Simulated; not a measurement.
# SrCuO2: the cost of one run

Computed with an electronic-structure code (DFT PBE, scalar-relativistic, plane waves, PAW, unless a step's input says otherwise).

## Step 1: The structure to begin with

The structure is orthorhombic, space group Cmcm (No. 63). The conventional cell has a = 3.653 Å, b = 16.260 Å, c = 3.969 Å, α = 90.00°, β = 90.00°, γ = 90.00°. Sr (site symmetry m2m) has 7 O at 2.48 to 2.71 Å as nearest neighbours. Cu (site symmetry m2m) has 4 O at 1.90 to 1.99 Å as nearest neighbours. O (site symmetry m2m) has 3 Cu at 1.91 to 1.99 Å and 2 Sr at 2.59 Å as nearest neighbours. Around O (site symmetry m2m) lie 1 Cu at 1.90 Å and 5 Sr at 2.48 to 2.71 Å.

As a file:

```
CELL_PARAMETERS angstrom
1.82667 -8.13003 0.00000
1.82667 8.13003 0.00000
0.00000 0.00000 3.96883
ATOMIC_POSITIONS crystal
Sr 0.66728 0.33272 0.25000
Sr 0.33272 0.66728 0.75000
Cu 0.93692 0.06308 0.25000
Cu 0.06308 0.93692 0.75000
O 0.05411 0.94589 0.25000
O 0.94589 0.05411 0.75000
O 0.81987 0.18013 0.25000
O 0.18013 0.81987 0.75000
```

An earlier run at PBE left this cell at 14.735 Å³/atom and -0.01 GPa (8×8×8 mesh).

## Step 2: Antiferromagnetic, in the cell as typed

Input file input.yaml:

```yaml
crystal:
  lattice:
    - [1.8266659279, -8.1300312867, 0.0]
    - [1.8266659279, 8.1300312867, 0.0]
    - [0.0, 0.0, 3.9688297727]
  atoms:
    - { symbol: Sr, position: [0.6672811245, 0.3327188755, 0.25] }
    - { symbol: Sr, position: [0.3327188755, 0.6672811245, 0.75] }
    - { symbol: Cu, position: [0.9369224979, 0.0630775021, 0.25], spin: 1.0 }
    - { symbol: Cu, position: [0.0630775021, 0.9369224979, 0.75], spin: -1.0 }
    - { symbol: O, position: [0.0541148821, 0.9458851179, 0.25] }
    - { symbol: O, position: [0.9458851179, 0.0541148821, 0.75] }
    - { symbol: O, position: [0.8198684752, 0.1801315248, 0.25] }
    - { symbol: O, position: [0.1801315248, 0.8198684752, 0.75] }
basis:
  ecutwfc: 420
  ecutrho_ratio: 4
kpoints:
  mp_grid: { grid: [8, 8, 8] }
hamiltonian:
  xc: pbe
scf:
  occupations: { method: gaussian, width: 0.05 }
  lower_state_search: "off"
output:
  forces: true
  stress: true
  eigenvalues: true
  populations: true
magnetization:
  spin_polarized: true
```

Command:

```bash
$ dft run input.yaml --threads 4 --pin off --max-ram 10240MiB --backend cpu --events-out ev --progress --plain --runs-dir out
```

Q: Estimate wall time and peak memory on 4 threads of Intel Xeon 6975P-C (Granite Rapids), shared host.

About 40 s, with a peak of 1.1 GiB.
